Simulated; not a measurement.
This script for vertical spin-state energies of CH₄AlFSSi, SMILES F[C]1(S)[AlH][SiH2]1 with the program through its Python package holds a mistake.

The script, `ch4alfssi_spin.py`:
```python
"""Gap between spin states of CH4AlFSSi at one geometry."""

import dft as az

geometry_ang = [
    ("F", (0.8728, -2.0412, -0.4209)),
    ("C", (0.6034, -0.6753, -0.1038)),
    ("S", (1.9805, 0.1234, 0.7248)),
    ("Al", (-0.2511, 0.4051, -1.4606)),
    ("Si", (-1.0385, -0.3866, 0.6973)),
    ("H", (1.3878, 1.3903, 0.8924)),
    ("H", (-0.1925, 1.6601, -2.4235)),
    ("H", (-2.0597, -1.3599, 0.4891)),
    ("H", (-1.2143, 0.8377, 1.5881)),
]
molecule = az.Crystal.molecule()
for symbol, xyz in geometry_ang:
    molecule = molecule.atom(symbol, xyz)

calculation = molecule.calculation()
calculation = calculation.basis(gaussian="6-31G*")
calculation = calculation.functional("B3LYP")
calculation = calculation.stress()
found = {}
for unpaired in [0, 2]:
    report = calculation.spin("collinear", total=unpaired).run(threads=1, backend="cpu").report
    s = unpaired / 2
    found[unpaired] = report["free_energy_ev"]
    print(f"2S+1 = {unpaired + 1}: E = {found[unpaired]:.5f} eV, <S^2> = {abs(report['mean_field']['state']['spin_squared']):.3f} (pure state {s * (s + 1):.2f})")
lowest = min(found, key=found.get)
for unpaired, e in found.items():
    print(f"multiplicity {unpaired + 1}: {(e - found[lowest]):.3f} eV above the lowest")
```

```console
$ python ch4alfssi_spin.py
Traceback (most recent call last):
  File "ch4alfssi_spin.py", line 26, in <module>
    report = calculation.spin("collinear", total=unpaired).run(threads=1, backend="cpu").report
             ~~~~~~~~~~~~~~~~~~~~~~~~~~~~~~~~~~~~~~~~~~~~~~~~~^^^^^^^^^^^^^^^^^^^^^^^^^^
  ...
dft.RefusalError: invalid value for `basis.gaussian`: such a run doesn't read output.stress; remove what it names
$ echo $?
1
```
(Library frames cut from the traceback.)

What is wrong, and how is it mended?

The fault: a molecule has no stress. The change:

```diff
--- before
+++ after
@@ -22,3 +22,2 @@
 calculation = calculation.functional("B3LYP")
-calculation = calculation.stress()
 found = {}
```

After the fix:

```console
$ python ch4alfssi_spin.py
2S+1 = 1: E = -29125.25686 eV, <S^2> = 0.000 (pure state 0.00)
2S+1 = 3: E = -29124.09463 eV, <S^2> = 2.004 (pure state 2.00)
multiplicity 1: 0.000 eV above the lowest
multiplicity 3: 1.162 eV above the lowest
```

Reading the output:
- Total energies depend on the basis set; only differences at equal settings carry meaning.
- The geometry is a force-field or estimated start, not a minimum of this method, and the basis set is short of its limit. All parts are taken at fixed geometry, without zero-point energy.
- b3lyp holds the VWN-RPA fit, as in Gaussian; the form of ORCA and Turbomole is b3lyp5.
- Finished in 14 s on 1 thread of Intel(R) Xeon(R) Platinum 8488C (Sapphire Rapids), with other jobs on the host, peak memory 0.35 GiB.

(Lines on the test bed's own set-up are left out of the output.)
